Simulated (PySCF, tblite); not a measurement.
**C₄H₁₂GeO₂Si: geometry, infrared bands and NMR shifts**

What infrared bands and NMR shifts should C₄H₁₂GeO₂Si (`C=CC[Si](O)(O)[GeH2][CH3]`) show?

Programs: tblite 0.8.0 and PySCF 2.14.0, with density-fitted response routines of our own. Each step states its level of theory. These are calculated values for one molecule in the gas phase, unless marked as measured. Atoms count from 0, in the outputs and in this text.

## Step 1: The starting structure

20 atoms, charge 0, multiplicity 1; geometry from: force field or distance geometry start.

Bonds of the start (Å): C0–C1 1.32, C1–C2 1.51, C2–Si3 1.84, Si3–O4 1.71, Si3–O5 1.73, Si3–Ge6 2.30, Ge6–C7 1.93, C0–H8 1.09, C0–H9 1.08, C1–H10 1.09, C2–H11 1.10, C2–H12 1.08, O4–H13 0.99, O5–H14 1.01, Ge6–H15 1.56, Ge6–H16 1.55, C7–H17 1.13, C7–H18 1.11, C7–H19 1.11.

## Step 2: Geometry optimisation with GFN2-xTB

What the job is given:

```
{"job": {"kind": "relax", "xc": "GFN2-xTB", "basis": "xTB"}, "charge": 0, "multiplicity": 1}
C     -3.190800     0.647900    -0.352600
C     -2.438600    -0.417400    -0.148700
C     -1.074900    -0.433800    -0.797700
Si     0.145700    -0.541500     0.579000
O      0.816800    -2.115300     0.564100
O     -0.663300    -0.231100     2.072200
Ge     1.857700     0.981600     0.427100
C      3.276100     0.257700    -0.661300
H     -4.178500     0.684900     0.114900
H     -2.872000     1.474700    -0.965600
H     -2.734500    -1.261500     0.467900
H     -1.006600     0.488200    -1.385800
H     -1.055300    -1.310300    -1.425100
H      0.102500    -2.806100     0.550700
H     -1.129400     0.666200     1.989800
H      2.330600     1.316800     1.877000
H      1.274900     2.291800    -0.158400
H      3.019100    -0.807100    -0.919000
H      4.278100     0.334700    -0.193000
H      3.237200     0.790100    -1.638400
```

Started as:

```
$ OMP_NUM_THREADS=1 python probes_run.py task.json out
```

This one command runs all jobs of the session in turn.

Standard output:

```text
step      E/eV     max force
  0    -720.96290    2.949
  1    -721.34072    1.245
  2    -721.45117    0.502
  3    -721.48757    0.697
  4    -721.54012    0.566
  5    -721.56433    0.432
  6    -721.58306    0.400
  7    -721.60384    0.490
  8    -721.62674    0.387
  9    -721.63989    0.280
 10    -721.65172    0.248
 11    -721.66411    0.298
 12    -721.67771    0.285
 13    -721.68894    0.243
 14    -721.69709    0.178
 15    -721.70326    0.166
 16    -721.70885    0.173
 17    -721.71445    0.243
 18    -721.72005    0.208
 19    -721.72564    0.194
 20    -721.73132    0.185
 21    -721.73693    0.215
 22    -721.74231    0.235
 23    -721.74690    0.146
 24    -721.75004    0.145
 25    -721.75198    0.087
 26    -721.75344    0.096
 27    -721.75478    0.089
 28    -721.75625    0.106
 29    -721.75795    0.129
 30    -721.76012    0.169
 31    -721.76263    0.143
 32    -721.76442    0.099
 33    -721.76548    0.080
 34    -721.76633    0.058
 35    -721.76698    0.056
 36    -721.76759    0.071
 37    -721.76813    0.084
 38    -721.76868    0.077
 39    -721.76917    0.053
 40    -721.76955    0.036
 41    -721.76979    0.033
 42    -721.77008    0.036
 43    -721.77049    0.059
 44    -721.77102    0.068
 45    -721.77154    0.054
 46    -721.77201    0.045
 47    -721.77251    0.049
 48    -721.77324    0.074
 49    -721.77417    0.092
 50    -721.77504    0.077
 51    -721.77546    0.151
 52    -721.77611    0.055
 53    -721.77652    0.051
 54    -721.77744    0.047
 55    -721.77797    0.049
 56    -721.77862    0.065
 57    -721.77941    0.073
 58    -721.78078    0.080
 59    -721.78223    0.095
 60    -721.78331    0.078
 61    -721.78392    0.056
 62    -721.78446    0.101
 63    -721.78527    0.071
 64    -721.78707    0.067
 65    -721.78818    0.058
 66    -721.78920    0.094
 67    -721.79018    0.079
 68    -721.79245    0.131
 69    -721.79452    0.131
 70    -721.79385    0.241
 71    -721.79664    0.106
 72    -721.79729    0.067
 73    -721.79826    0.069
 74    -721.79926    0.077
 75    -721.80089    0.075
 76    -721.80170    0.062
 77    -721.80239    0.053
 78    -721.80293    0.073
 79    -721.80369    0.112
 80    -721.80438    0.111
 81    -721.80544    0.068
 82    -721.80631    0.061
 83    -721.80718    0.088
 84    -721.80809    0.104
 85    -721.80924    0.093
 86    -721.81015    0.086
 87    -721.81097    0.112
 88    -721.81173    0.081
 89    -721.81235    0.112
 90    -721.81289    0.049
 91    -721.81321    0.039
 92    -721.81342    0.049
 93    -721.81360    0.036
 94    -721.81373    0.040
 95    -721.81383    0.020
 96    -721.81393    0.030
 97    -721.81402    0.022
 98    -721.81407    0.013
 99    -721.81411    0.013
100    -721.81415    0.021
101    -721.81419    0.020
102    -721.81421    0.009
```

Along the way: (not every step is listed)

| step | energy from step 0 (eV) | largest force (eV/Å) |
| --- | --- | --- |
| 0 | 0.0000 | 2.9488 |
| 1 | -0.3778 | 1.2450 |
| 2 | -0.4883 | 0.5020 |
| 3 | -0.5247 | 0.6967 |
| 4 | -0.5772 | 0.5655 |
| 5 | -0.6014 | 0.4318 |
| 6 | -0.6202 | 0.4004 |
| 7 | -0.6409 | 0.4898 |
| 8 | -0.6638 | 0.3874 |
| 16 | -0.7459 | 0.1731 |
| 24 | -0.7871 | 0.1453 |
| 32 | -0.8015 | 0.0992 |
| 40 | -0.8066 | 0.0359 |
| 48 | -0.8103 | 0.0736 |
| 56 | -0.8157 | 0.0651 |
| 64 | -0.8242 | 0.0671 |
| 72 | -0.8344 | 0.0671 |
| 80 | -0.8415 | 0.1111 |
| 88 | -0.8488 | 0.0812 |
| 96 | -0.8510 | 0.0296 |
| 97 | -0.8511 | 0.0217 |
| 98 | -0.8512 | 0.0132 |
| 99 | -0.8512 | 0.0128 |
| 100 | -0.8513 | 0.0210 |
| 101 | -0.8513 | 0.0197 |
| 102 | -0.8513 | 0.0091 |

Close pairs (by a distance rule), those that changed most:

| bond | before (Å) | after (Å) | change (Å) |
| --- | --- | --- | --- |
| Si3–O5 | 1.726 | 1.633 | -0.094 |
| Si3–O4 | 1.711 | 1.622 | -0.089 |
| C2–Si3 | 1.843 | 1.928 | +0.085 |
| O5–H14 | 1.014 | 0.953 | -0.062 |
| Ge6–H15 | 1.561 | 1.510 | -0.051 |
| O4–H13 | 0.994 | 0.955 | -0.039 |
| Ge6–C7 | 1.929 | 1.968 | +0.039 |
| C7–H17 | 1.125 | 1.087 | -0.038 |

The end geometry stands in the next job.

## Step 3: Vibrational analysis with GFN2-xTB

What the job is given:

```
{"job": {"kind": "ir", "xc": "GFN2-xTB", "basis": "xTB"}, "charge": 0, "multiplicity": 1}
C     -3.268342     0.730949    -0.241355
C     -2.556676    -0.369737    -0.416931
C     -1.142727    -0.393266    -0.868601
Si     0.072759    -0.567555     0.617380
O      0.739361    -2.043815     0.704764
O     -0.748492    -0.389831     2.017495
Ge     1.879128     0.890414     0.426847
C      3.329827     0.260604    -0.744044
H     -4.283325     0.707132     0.116875
H     -2.864405     1.705306    -0.466858
H     -2.988867    -1.333290    -0.178741
H     -0.909991     0.529532    -1.403339
H     -0.984888    -1.221751    -1.558134
H      0.250921    -2.763837     1.098072
H     -1.302020     0.374637     2.146579
H      2.490033     1.251347     1.760001
H      1.452598     2.249584    -0.091011
H      3.707736    -0.695367    -0.391021
H      4.155400     0.967110    -0.771353
H      2.966822     0.122510    -1.759661
```

Standard output:

```text
mode    cm-1     km/mol
  1     -18.4      0.55
  2       4.2      0.75
  3      58.0      1.68
  4      81.4      1.74
  5      92.8      7.01
  6     135.6      4.20
  7     144.3     10.78
  8     172.5      3.01
  9     197.2     54.13
 10     204.4     10.02
 11     243.0     22.82
 12     265.1     40.33
 13     309.5    128.45
 14     342.3     22.68
 15     411.9      3.24
 16     415.5     58.40
 17     573.5     23.28
 18     586.8    121.89
 19     600.1     51.79
 20     630.9    128.52
 21     719.6     12.69
 22     775.0     54.01
 23     797.1    175.38
 24     808.6    350.87
 25     813.8    121.47
 26     828.8     82.71
 27     868.2    161.52
 28     876.3     17.21
 29     889.9    287.15
 30     922.7    200.68
 31     959.8     37.40
 32    1020.3      9.22
 33    1051.7     26.63
 34    1183.6     72.52
 35    1217.2     18.41
 36    1299.2     10.26
 37    1324.3      2.53
 38    1414.5     12.28
 39    1460.1      0.28
 40    1462.2      0.39
 41    1471.1      3.29
 42    1703.8     51.80
 43    1877.5    419.93
 44    1948.0    628.26
 45    2968.5     40.18
 46    2991.5     27.04
 47    3009.6     31.15
 48    3013.2     19.56
 49    3016.8     21.05
 50    3049.8     50.78
 51    3090.8     32.15
 52    3121.3     66.21
 53    3637.7     11.34
 54    3685.8     21.90
```

Which atoms move in the most intense modes:

| cm⁻¹ | km/mol | atoms |
| --- | --- | --- |
| 631 | 128.5 | H16 41 %, H15 27 %, H18 12 % |
| 797 | 175.4 | H13 36 %, H14 23 %, O5 11 % |
| 809 | 350.9 | H18 31 %, H13 15 %, C7 13 %, H19 11 % |
| 868 | 161.5 | H16 33 %, H15 32 %, O5 12 %, Si3 10 % |
| 890 | 287.1 | O5 28 %, Si3 26 %, H16 16 %, H15 15 % |
| 923 | 200.7 | Si3 41 %, O4 38 % |
| 1878 | 419.9 | H16 72 %, H15 27 % |
| 1948 | 628.3 | H15 72 %, H16 27 % |

## Step 4: Nuclear shieldings: PBE0/pcSseg-1

Same as in step 3 but for these lines:

```diff
@@ -1,2 +1,2 @@
-{"job": {"kind": "ir", "xc": "GFN2-xTB", "basis": "xTB"}, "charge": 0, "multiplicity": 1}
+{"job": {"kind": "nmr", "xc": "PBE0", "basis": "pcSseg-1"}, "charge": 0, "multiplicity": 1}
 C     -3.268342     0.730949    -0.241355
```

Method: GIAO PBE0/pcSseg-1 NMR shielding, non-relativistic, gas phase.

Standard output:

```text
coarse grid: 74576 points
cycle   1  E = -2675.4313568802  dE =  1.990e-01  |g| = 1.321e+00  |ddm| = 4.107e+00
cycle   2  E = -2675.1944976923  dE =  2.369e-01  |g| = 1.707e+00  |ddm| = 2.380e+00
cycle   3  E = -2675.6604186420  dE = -4.659e-01  |g| = 1.977e-01  |ddm| = 1.724e+00
cycle   4  E = -2675.6670087740  dE = -6.590e-03  |g| = 6.736e-02  |ddm| = 2.058e-01
cycle   5  E = -2675.6677564179  dE = -7.476e-04  |g| = 1.336e-02  |ddm| = 5.976e-02
cycle   6  E = -2675.6677934457  dE = -3.703e-05  |g| = 5.343e-03  |ddm| = 1.639e-02
cycle   7  E = -2675.6677999850  dE = -6.539e-06  |g| = 1.257e-03  |ddm| = 4.845e-03
final grid: 156680 points
cycle   8  E = -2675.6677922920  dE =  4.293e-07  |g| = 1.946e-03  |ddm| = 3.710e-03
cycle   9  E = -2675.6677906993  dE =  1.593e-06  |g| = 3.207e-03  |ddm| = 4.068e-03
cycle  10  E = -2675.6677932098  dE = -2.511e-06  |g| = 2.136e-04  |ddm| = 2.516e-03
cycle  11  E = -2675.6677932205  dE = -1.064e-08  |g| = 3.326e-05  |ddm| = 2.160e-04
cycle  12  E = -2675.6677932207  dE = -1.673e-10  |g| = 6.363e-06  |ddm| = 3.012e-05
converged SCF energy = -2675.6677932207

GIAO shielding tensors (ppm)
atom      isotropic    diamagn.    paramagn.     s11        s22        s33       span
  0 C       69.502     254.713    -185.211    -40.264     92.166    156.604    196.867
  1 C       42.238     257.106    -214.869    -81.774     42.312    166.175    247.949
  2 C      151.459     259.053    -107.594    130.894    147.846    175.637     44.743
  3 Si     350.966     879.589    -528.623    323.056    352.547    377.293     54.237
  4 O      285.325     387.281    -101.956    248.051    294.224    313.700     65.649
  5 O      277.598     391.476    -113.878    249.825    262.956    320.013     70.188
  6 Ge    1610.149    2762.423   -1152.274   1557.489   1570.369   1702.589    145.100
  7 C      196.842     251.498     -54.656    194.133    196.811    199.582      5.449
  8 H       26.607      28.118      -1.511     23.506     25.600     30.714      7.209
  9 H       26.617      32.918      -6.301     23.229     25.604     31.017      7.788
 10 H       25.548      30.516      -4.968     22.948     25.275     28.421      5.474
 11 H       29.844      35.937      -6.093     26.381     30.767     32.383      6.001
 12 H       29.700      33.227      -3.528     26.284     29.109     33.706      7.422
 13 H       29.757      30.757      -1.000     21.461     24.084     43.727     22.266
 14 H       29.905      33.947      -4.042     21.904     25.362     42.450     20.546
 15 H       28.256      31.625      -3.369     21.471     23.307     39.990     18.519
 16 H       28.432      33.132      -4.700     22.006     23.720     39.571     17.564
 17 H       31.304      30.261       1.043     25.457     29.098     39.357     13.901
 18 H       31.369      28.112       3.256     25.520     27.876     40.709     15.189
 19 H       31.538      32.118      -0.580     25.994     29.275     39.344     13.350
```

Run time: 93 s. Hardware: 1 thread of Arm Neoverse N1, shared host; peak memory 1.1 GiB.

The references, computed at this level on geometries of the same kind, shield at (ppm): ¹H TMS 31.72, ¹³C TMS 186.9, ²⁹Si TMS 349.2, ¹⁷O H2O 336.1, ⁷³Ge GeMe4 1331. Their shielding less the atom's gives the shift. The references are single molecules in the gas phase, so shifts against H2O, NH3, PH3, H3PO4 or CFCl3 are not on the usual liquid scales and can be off by tens of ppm. Atoms listed in one row are averaged.

| atoms | environment | σ (ppm) | δ (ppm) |
| --- | --- | --- | --- |
| C1 | alkene CH | 42.2 | 144.7 |
| C0 | terminal =CH2 carbon | 69.5 | 117.4 |
| C2 | allylic sp3 CH2 bonded to Si | 151.5 | 35.5 |
| C7 | methyl carbon bonded to Ge | 196.8 | -9.9 |
| H10 | hydrogen on an alkene CH | 25.55 | 6.17 |
| H8 | hydrogen on a terminal =CH2 carbon | 26.61 | 5.11 |
| H9 | hydrogen on a terminal =CH2 carbon | 26.62 | 5.10 |
| H15, H16 | hydrogen on a germanium bonded to C, Si | 28.34 | 3.37 |
| H11, H12 | hydrogen on an allylic sp3 CH2 bonded to Si | 29.77 | 1.95 |
| H13, H14 | hydrogen on an oxygen bonded to Si | 29.83 | 1.89 |
| H17, H18, H19 | hydrogen on a methyl carbon bonded to Ge | 31.40 | 0.31 |
| Si3 | silicon bonded to C, Ge, 2 O | 351.0 | -1.8 |
| O4, O5 | oxygen bonded to Si, H | 281.5 | 54.6 |
| Ge6 | germanium bonded to C, Si, 2 H | 1610 | -279 |

Charges from the same density, by scheme (e):

| atoms | Mulliken | IAO | Hirshfeld | ESP fit |
| --- | --- | --- | --- | --- |
| C0 | -0.19 | -0.35 | -0.12 | -0.51 |
| C1 | -0.25 | -0.11 | -0.04 | -0.06 |
| C2 | -0.53 | -0.59 | -0.17 | -0.34 |
| Si3 | 1.23 | 1.24 | 0.41 | 0.70 |
| O4, O5 | -0.55 | -0.79 | -0.31 | -0.71 |
| Ge6 | -0.18 | 0.29 | 0.23 | 0.34 |
| C7 | -0.54 | -0.66 | -0.20 | -0.42 |

Mayer bond orders: C0–C1 1.96, C1–C2 1.05, C2–Si3 0.79, Si3–O4 1.08, Si3–O5 1.03, Si3–Ge6 0.81, Ge6–C7 0.99.

## Step 5: Summary of results

| quantity | value |
| --- | --- |
| strongest single infrared mode (GFN2-xTB) | 1948 cm⁻¹, 628 km/mol |
| zero-point energy (GFN2-xTB) | 92.6 kcal/mol |
| ¹³C shifts against TMS (PBE0/pcSseg-1) | 144.7, 117.4, 35.5, -9.9 ppm |
| ¹H shifts against TMS (PBE0/pcSseg-1, means over atoms taken as alike) | 6.17, 5.11, 5.10, 3.37, 1.95, 1.89, 0.31 ppm |
| ²⁹Si shifts against TMS (PBE0/pcSseg-1) | -1.8 ppm |
| ¹⁷O shifts against H2O (PBE0/pcSseg-1, means over atoms taken as alike) | 54.6 ppm |
| ⁷³Ge shifts against GeMe4 (PBE0/pcSseg-1) | -279 ppm |

In words: Over 102 steps the energy fell by 0.851 eV; of the close pairs, Si3–O5 changed most, 1.726 to 1.633 Å. The lowest mode is slightly imaginary (18i cm⁻¹), a soft motion within the noise of the Hessian, so the minimum is not strictly shown. The strongest single mode, at 1948 cm⁻¹, moves mainly H15. GFN2-xTB is a fitted tight-binding method: band positions and strengths are rough. Its intensities can rank the bands wrongly. C1 (alkene CH) lies farthest downfield among carbon, at 144.7 ppm; as expected for a trigonal carbon in a double bond. The most deshielded hydrogen is H10 (hydrogen on an alkene CH), at 6.17 ppm: attached to an sp2 carbon and in the plane of the double bond. At PBE0/pcSseg-1: The largest span, 248 ppm, is at C1, where the paramagnetic term is -215 ppm. Spin-orbit coupling is left out, which matters for shieldings and couplings at and beside the heavy atoms.
